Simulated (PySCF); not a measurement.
**Ra⁵⁰⁺, Ra⁵¹⁺: ionisation energy in even-tempered 17s11p8d4f3g**

Each state of radium is computed at each level; their differences give the ionisation energy. How far do the methods differ?

Method: unrestricted determinants in a Gaussian basis, no spin-orbit coupling in the energies. Code: PySCF 2.14.0.

### Step 1. The system

| Property | Result |
| --- | --- |
| Element | radium (Z = 88) |
| Basis | an even-tempered Gaussian basis (17 s from 6.6 bohr⁻², ratio 2.5; 11 p from 8.6 bohr⁻², ratio 2.5; 8 d from 8.6 bohr⁻², ratio 2.5; 4 f from 35 bohr⁻², ratio 2.7; 3 g from 53 bohr⁻², ratio 2.7) |
| Hamiltonian | the non-relativistic Hamiltonian (point nucleus) |
| State 1 | Ra⁵⁰⁺: [Kr] 4d2, high-spin 3F determinant |
| State 2 | Ra⁵¹⁺: [Kr] 4d1, 2D determinant |
| Methods | UHF, LDA, PBE, PBE0, r2SCAN, PW91, BLYP, MP2 |
| Core shells frozen in the correlated runs | outer shells: [Ar] 3d10 (for Ra⁵⁰⁺) |

Outer shells as boxes (Hund's rule):

Ra50+ [Kr] 4d2
```
[Kr] core
4d [↑ ][↑ ][  ][  ][  ]
```

Ra51+ [Kr] 4d1
```
[Kr] core
4d [↑ ][  ][  ][  ][  ]
```

The runs were made by one driver on top of PySCF. The scripts below sum up each run's settings (the driver also hands on starting orbitals that pick excited configurations, and frozen orbitals as a list rather than a count), and the logs come from the driver's own runs. The driver starts from symmetry-adapted Hartree-Fock orbitals, holds the occupation by maximum overlap and uses a logarithmic radial grid for functionals, so a plain start would take other cycles.

The integrals over 145 functions and the set-up took 0.95 s of CPU time.

### Step 2. Ra⁵⁰⁺

#### UHF

input.py

```python
from pyscf import gto, scf, dft, mp, cc
mol = gto.M(atom="Ra 0 0 0", charge=50, spin=2, symmetry="D2h",
            basis=gto.etbs([(0, 17, 6.6, 2.5), (1, 11, 8.6, 2.5), (2, 8, 8.6, 2.5), (3, 4, 35, 2.7), (4, 3, 53, 2.7)]))
mf = scf.UHF(mol)
mf.irrep_nelec = {'Ag': (7, 6), 'B1g': (2, 1), 'B2g': (1, 1), 'B3g': (1, 1), 'B1u': (3, 3), 'B2u': (3, 3), 'B3u': (3, 3)}
mf.kernel()
```

Standard output:

```text
damping factor = 0
level_shift factor = 0
DIIS = <class 'pyscf.scf.diis.CDIIS'>
diis_start_cycle = 1
diis_space = 10
diis_damp = 0
SCF conv_tol = 1e-09
SCF conv_tol_grad = None
number electrons alpha = 20  beta = 18
cycle= 1 E= -21290.501963365  delta_E= -0.00851  |g|= 0.0524  |ddm|= 0.0279
cycle= 2 E= -21290.5020531192  delta_E= -8.98e-05  |g|= 0.00595  |ddm|= 0.00287
cycle= 3 E= -21290.5020542955  delta_E= -1.18e-06  |g|= 9.92e-05  |ddm|= 0.00037
cycle= 4 E= -21290.5020542956  delta_E= -1.24e-10  |g|= 1.14e-05  |ddm|= 3.8e-06
converged SCF energy = -21290.5020542956  <S^2> = 2.0004261  2S+1 = 3.000284
```

It used 15 s of CPU time after the integrals (shared host).

The occupied shells:

| shell | electrons | mean orbital energy (eV) | spread (eV) | rms radius (bohr) |
| --- | --- | --- | --- | --- |
| 1s α | 1 | -94784.0 | 0 | 0.0199 |
| 1s β | 1 | -94783.7 | 0 | 0.0199 |
| 2s α | 1 | -18551.1 | 0 | 0.0779 |
| 2s β | 1 | -18544.7 | 0 | 0.0779 |
| 2p α | 3 | -17989.5 | 0 | 0.0668 |
| 2p β | 3 | -17983.1 | 0 | 0.0668 |
| 3s α | 1 | -6466.0 | 0 | 0.188 |
| 3s β | 1 | -6462.4 | 0 | 0.188 |
| 3p α | 3 | -6201.4 | 0 | 0.180 |
| 3p β | 3 | -6198.0 | 0 | 0.180 |
| 3d α | 5 | -5721.5 | 7.587 | 0.157 |
| 3d β | 5 | -5715.5 | 2.341 | 0.157 |
| 4s α | 1 | -3097.5 | 0 | 0.375 |
| 4s β | 1 | -3084.3 | 0 | 0.375 |
| 4p α | 3 | -2973.4 | 0 | 0.371 |
| 4p β | 3 | -2956.7 | 0 | 0.371 |
| 4d α | 2 | -2771.9 | 0 | 0.354 |

⟨S²⟩ = 2.000, ⟨L²⟩ = 12.01.

Spin-orbit constants on these orbitals (cm⁻¹; bare nucleus, screened nucleus, mean field): 4d 154100, 136500, 134300. To first order in LS coupling the lowest level has J = 2 and lies 33.3 eV below the centre of the term.

A non-relativistic calculation at this Z misses sizeable relativistic shifts. Spin-orbit coupling is strong in this species (close to jj coupling), so the high-spin LS determinant is a model state, not a physical level.

#### LDA

input.py, as changed from the run before:

```diff
@@ -3,3 +3,3 @@
             basis=gto.etbs([(0, 17, 6.6, 2.5), (1, 11, 8.6, 2.5), (2, 8, 8.6, 2.5), (3, 4, 35, 2.7), (4, 3, 53, 2.7)]))
-mf = scf.UHF(mol)
+mf = dft.UKS(mol, xc="LDA,VWN")
 mf.irrep_nelec = {'Ag': (7, 6), 'B1g': (2, 1), 'B2g': (1, 1), 'B3g': (1, 1), 'B1u': (3, 3), 'B2u': (3, 3), 'B3u': (3, 3)}
```

Standard output:

```text
damping factor = 0
level_shift factor = 0
DIIS = <class 'pyscf.scf.diis.CDIIS'>
diis_start_cycle = 1
diis_space = 10
diis_damp = 0
SCF conv_tol = 1e-09
SCF conv_tol_grad = None
number electrons alpha = 20  beta = 18
XC functionals = LDA,VWN
    P. A. M. Dirac.,  Math. Proc. Cambridge Philos. Soc. 26, 376 (1930)
    F. Bloch.,  Z. Phys. 57, 545 (1929)
    S. H. Vosko, L. Wilk, and M. Nusair.,  Can. J. Phys. 58, 1200 (1980)
cycle= 1 E= -21281.4515980787  delta_E= -0.0304  |g|= 0.0663  |ddm|= 0.132
cycle= 2 E= -21281.4516077763  delta_E= -9.7e-06  |g|= 0.00787  |ddm|= 0.00122
cycle= 3 E= -21281.4516080232  delta_E= -2.47e-07  |g|= 0.000479  |ddm|= 0.00034
cycle= 4 E= -21281.4516080246  delta_E= -1.34e-09  |g|= 1.08e-05  |ddm|= 3.79e-05
cycle= 5 E= -21281.4516080246  delta_E= -2.18e-11  |g|= 2.54e-06  |ddm|= 3.08e-06
converged SCF energy = -21281.4516080246  <S^2> = 2.0000196  2S+1 = 3.000013
```

It used 2.5 s of CPU time after the integrals (shared host).

#### PBE

input.py

```python
from pyscf import gto, scf, dft, mp, cc
mol = gto.M(atom="Ra 0 0 0", charge=50, spin=2, symmetry="D2h",
            basis=gto.etbs([(0, 17, 6.6, 2.5), (1, 11, 8.6, 2.5), (2, 8, 8.6, 2.5), (3, 4, 35, 2.7), (4, 3, 53, 2.7)]))
mf = dft.UKS(mol, xc="PBE")
mf.irrep_nelec = {'Ag': (7, 6), 'B1g': (2, 1), 'B2g': (1, 1), 'B3g': (1, 1), 'B1u': (3, 3), 'B2u': (3, 3), 'B3u': (3, 3)}
mf.kernel()
```

Standard output:

```text
damping factor = 0
level_shift factor = 0
DIIS = <class 'pyscf.scf.diis.CDIIS'>
diis_start_cycle = 1
diis_space = 10
diis_damp = 0
SCF conv_tol = 1e-09
SCF conv_tol_grad = None
number electrons alpha = 20  beta = 18
XC functionals = PBE
    J. P. Perdew, K. Burke, and M. Ernzerhof.,  Phys. Rev. Lett. 77, 3865 (1996)
    J. P. Perdew, K. Burke, and M. Ernzerhof.,  Phys. Rev. Lett. 78, 1396 (1997)
    J. P. Perdew, K. Burke, and M. Ernzerhof.,  Phys. Rev. Lett. 77, 3865 (1996)
    J. P. Perdew, K. Burke, and M. Ernzerhof.,  Phys. Rev. Lett. 78, 1396 (1997)
cycle= 1 E= -21291.6185088802  delta_E= -0.0196  |g|= 0.0181  |ddm|= 0.095
cycle= 2 E= -21291.6185112576  delta_E= -2.38e-06  |g|= 0.000846  |ddm|= 0.0028
cycle= 3 E= -21291.6185112668  delta_E= -9.2e-09  |g|= 0.000148  |ddm|= 0.000164
cycle= 4 E= -21291.618511267  delta_E= -1.96e-10  |g|= 6.48e-06  |ddm|= 1.25e-05
converged SCF energy = -21291.618511267  <S^2> = 2.0000451  2S+1 = 3.0000301
```

CPU time 2.9 s on a shared host, the integrals not counted.

#### PBE0

input.py

```python
from pyscf import gto, scf, dft, mp, cc
mol = gto.M(atom="Ra 0 0 0", charge=50, spin=2, symmetry="D2h",
            basis=gto.etbs([(0, 17, 6.6, 2.5), (1, 11, 8.6, 2.5), (2, 8, 8.6, 2.5), (3, 4, 35, 2.7), (4, 3, 53, 2.7)]))
mf = dft.UKS(mol, xc="PBE0")
mf.irrep_nelec = {'Ag': (7, 6), 'B1g': (2, 1), 'B2g': (1, 1), 'B3g': (1, 1), 'B1u': (3, 3), 'B2u': (3, 3), 'B3u': (3, 3)}
mf.kernel()
```

Standard output:

```text
damping factor = 0
level_shift factor = 0
DIIS = <class 'pyscf.scf.diis.CDIIS'>
diis_start_cycle = 1
diis_space = 10
diis_damp = 0
SCF conv_tol = 1e-09
SCF conv_tol_grad = None
number electrons alpha = 20  beta = 18
XC functionals = PBE0
    C. Adamo and V. Barone.,  J. Chem. Phys. 110, 6158 (1999)
    M. Ernzerhof and G. E. Scuseria.,  J. Chem. Phys. 110, 5029 (1999)
cycle= 1 E= -21291.8960459684  delta_E= -0.0121  |g|= 0.0187  |ddm|= 0.0689
cycle= 2 E= -21291.8960496817  delta_E= -3.71e-06  |g|= 0.00064  |ddm|= 0.00258
cycle= 3 E= -21291.8960496889  delta_E= -7.3e-09  |g|= 8.97e-05  |ddm|= 6.47e-05
cycle= 4 E= -21291.896049689  delta_E= -2.91e-11  |g|= 8.96e-06  |ddm|= 8.1e-06
converged SCF energy = -21291.896049689  <S^2> = 2.0001039  2S+1 = 3.0000692
```

CPU time 5.5 s on a shared host, the integrals not counted.

#### r2SCAN

input.py

```python
from pyscf import gto, scf, dft, mp, cc
mol = gto.M(atom="Ra 0 0 0", charge=50, spin=2, symmetry="D2h",
            basis=gto.etbs([(0, 17, 6.6, 2.5), (1, 11, 8.6, 2.5), (2, 8, 8.6, 2.5), (3, 4, 35, 2.7), (4, 3, 53, 2.7)]))
mf = dft.UKS(mol, xc="R2SCAN")
mf.irrep_nelec = {'Ag': (7, 6), 'B1g': (2, 1), 'B2g': (1, 1), 'B3g': (1, 1), 'B1u': (3, 3), 'B2u': (3, 3), 'B3u': (3, 3)}
mf.kernel()
```

Standard output:

```text
damping factor = 0
level_shift factor = 0
DIIS = <class 'pyscf.scf.diis.CDIIS'>
diis_start_cycle = 1
diis_space = 10
diis_damp = 0
SCF conv_tol = 1e-09
SCF conv_tol_grad = None
number electrons alpha = 20  beta = 18
XC functionals = R2SCAN
    J. W. Furness, A. D. Kaplan, J. Ning, J. P. Perdew, and J. Sun.,  J. Phys. Chem. Lett. 11, 8208-8215 (2020)
    J. W. Furness, A. D. Kaplan, J. Ning, J. P. Perdew, and J. Sun.,  J. Phys. Chem. Lett. 11, 9248-9248 (2020)
    J. W. Furness, A. D. Kaplan, J. Ning, J. P. Perdew, and J. Sun.,  J. Phys. Chem. Lett. 11, 8208-8215 (2020)
    J. W. Furness, A. D. Kaplan, J. Ning, J. P. Perdew, and J. Sun.,  J. Phys. Chem. Lett. 11, 9248-9248 (2020)
cycle= 1 E= -21292.2785006376  delta_E= -0.0101  |g|= 0.0309  |ddm|= 0.098
cycle= 2 E= -21292.2785063101  delta_E= -5.67e-06  |g|= 0.0047  |ddm|= 0.00119
cycle= 3 E= -21292.2785064234  delta_E= -1.13e-07  |g|= 0.00025  |ddm|= 0.000287
cycle= 4 E= -21292.2785064237  delta_E= -2.95e-10  |g|= 2.84e-06  |ddm|= 1.16e-05
converged SCF energy = -21292.2785064237  <S^2> = 2.0001246  2S+1 = 3.000083
```

It used 7.3 s of CPU time after the integrals (shared host).

#### PW91

input.py

```python
from pyscf import gto, scf, dft, mp, cc
mol = gto.M(atom="Ra 0 0 0", charge=50, spin=2, symmetry="D2h",
            basis=gto.etbs([(0, 17, 6.6, 2.5), (1, 11, 8.6, 2.5), (2, 8, 8.6, 2.5), (3, 4, 35, 2.7), (4, 3, 53, 2.7)]))
mf = dft.UKS(mol, xc="PW91,PW91")
mf.irrep_nelec = {'Ag': (7, 6), 'B1g': (2, 1), 'B2g': (1, 1), 'B3g': (1, 1), 'B1u': (3, 3), 'B2u': (3, 3), 'B3u': (3, 3)}
mf.kernel()
```

Standard output:

```text
damping factor = 0
level_shift factor = 0
DIIS = <class 'pyscf.scf.diis.CDIIS'>
diis_start_cycle = 1
diis_space = 10
diis_damp = 0
SCF conv_tol = 1e-09
SCF conv_tol_grad = None
number electrons alpha = 20  beta = 18
XC functionals = PW91,PW91
    J. P. Perdew. In P. Ziesche and H. Eschrig, editors, Proceedings of the 75. WE-Heraeus-Seminar and 21st Annual International Symposium on Electronic Structure of Solids, 11. Berlin, 1991. Akademie Verlag.
    J. P. Perdew, J. A. Chevary, S. H. Vosko, K. A. Jackson, M. R. Pederson, D. J. Singh, and C. Fiolhais.,  Phys. Rev. B 46, 6671 (1992)
    J. P. Perdew, J. A. Chevary, S. H. Vosko, K. A. Jackson, M. R. Pederson, D. J. Singh, and C. Fiolhais.,  Phys. Rev. B 48, 4978 (1993)
    J. P. Perdew. In P. Ziesche and H. Eschrig, editors, Proceedings of the 75. WE-Heraeus-Seminar and 21st Annual International Symposium on Electronic Structure of Solids, 11. Berlin, 1991. Akademie Verlag.
    J. P. Perdew, J. A. Chevary, S. H. Vosko, K. A. Jackson, M. R. Pederson, D. J. Singh, and C. Fiolhais.,  Phys. Rev. B 46, 6671 (1992)
    J. P. Perdew, J. A. Chevary, S. H. Vosko, K. A. Jackson, M. R. Pederson, D. J. Singh, and C. Fiolhais.,  Phys. Rev. B 48, 4978 (1993)
cycle= 1 E= -21293.1568127999  delta_E= -0.0208  |g|= 0.0194  |ddm|= 0.0966
cycle= 2 E= -21293.156816482  delta_E= -3.68e-06  |g|= 0.00278  |ddm|= 0.00354
cycle= 3 E= -21293.1568165372  delta_E= -5.52e-08  |g|= 0.000288  |ddm|= 0.00029
cycle= 4 E= -21293.1568165377  delta_E= -4.29e-10  |g|= 4.44e-06  |ddm|= 1.17e-05
converged SCF energy = -21293.1568165377  <S^2> = 2.0000447  2S+1 = 3.0000298
```

It used 2.9 s of CPU time after the integrals (shared host).

#### BLYP

input.py

```python
from pyscf import gto, scf, dft, mp, cc
mol = gto.M(atom="Ra 0 0 0", charge=50, spin=2, symmetry="D2h",
            basis=gto.etbs([(0, 17, 6.6, 2.5), (1, 11, 8.6, 2.5), (2, 8, 8.6, 2.5), (3, 4, 35, 2.7), (4, 3, 53, 2.7)]))
mf = dft.UKS(mol, xc="BLYP")
mf.irrep_nelec = {'Ag': (7, 6), 'B1g': (2, 1), 'B2g': (1, 1), 'B3g': (1, 1), 'B1u': (3, 3), 'B2u': (3, 3), 'B3u': (3, 3)}
mf.kernel()
```

Standard output:

```text
damping factor = 0
level_shift factor = 0
DIIS = <class 'pyscf.scf.diis.CDIIS'>
diis_start_cycle = 1
diis_space = 10
diis_damp = 0
SCF conv_tol = 1e-09
SCF conv_tol_grad = None
number electrons alpha = 20  beta = 18
XC functionals = BLYP
    A. D. Becke.,  Phys. Rev. A 38, 3098 (1988)
    C. Lee, W. Yang, and R. G. Parr.,  Phys. Rev. B 37, 785 (1988)
    B. Miehlich, A. Savin, H. Stoll, and H. Preuss.,  Chem. Phys. Lett. 157, 200 (1989)
cycle= 1 E= -21292.932111892  delta_E= -0.0213  |g|= 0.0184  |ddm|= 0.102
cycle= 2 E= -21292.932115013  delta_E= -3.12e-06  |g|= 0.00232  |ddm|= 0.00324
cycle= 3 E= -21292.932115053  delta_E= -4e-08  |g|= 0.000285  |ddm|= 0.00026
cycle= 4 E= -21292.9321150534  delta_E= -3.75e-10  |g|= 3.95e-06  |ddm|= 1.38e-05
converged SCF energy = -21292.9321150534  <S^2> = 2.0000452  2S+1 = 3.0000301
```

It used 2.9 s of CPU time after the integrals (shared host).

#### MP2 (outer shells)

input.py

```python
from pyscf import gto, scf, dft, mp, cc
mol = gto.M(atom="Ra 0 0 0", charge=50, spin=2, symmetry="D2h",
            basis=gto.etbs([(0, 17, 6.6, 2.5), (1, 11, 8.6, 2.5), (2, 8, 8.6, 2.5), (3, 4, 35, 2.7), (4, 3, 53, 2.7)]))
mf = scf.UHF(mol)
mf.irrep_nelec = {'Ag': (7, 6), 'B1g': (2, 1), 'B2g': (1, 1), 'B3g': (1, 1), 'B1u': (3, 3), 'B2u': (3, 3), 'B3u': (3, 3)}
mf.kernel()
mp.UMP2(mf, frozen=14).kernel()
```

The driver printed no log here.

It used 2.9 s of CPU time after the integrals (shared host).

With 10 electrons correlated, the MP2 correlation energy is -0.31409 hartree (-0.08601 same spin, -0.22807 opposite spin); the SCS form gives -0.30236. Largest pairs of shells: 4p-4p -0.1943, 4p-4d -0.0712, 4s-4p -0.0260, 4s-4d -0.0114, 4s-4s -0.0087.

Radial density 4πr²ρ of Ra⁵⁰⁺ at UHF:

| r (bohr) | density | spin density |
| --- | --- | --- |
| 0.000327 | 0.623 | 0.000 |
| 0.000550 | 1.70 | 0.000 |
| 0.000925 | 4.49 | 0.000 |
| 0.00156 | 11.4 | 0.000 |
| 0.00262 | 26.7 | 0.000 |
| 0.00440 | 55.3 | 0.000 |
| 0.00740 | 93.0 | 0.000 |
| 0.0125 | 114 | 0.002 |
| 0.0209 | 106 | 0.031 |
| 0.0352 | 133 | 0.313 |
| 0.0593 | 156 | 1.767 |
| 0.0997 | 131 | 3.317 |
| 0.168 | 120 | -0.031 |
| 0.282 | 47.4 | 7.445 |
| 0.474 | 16.8 | 2.648 |
| 0.798 | 0.127 | 0.026 |

(Part 1 of 2 ends here.)
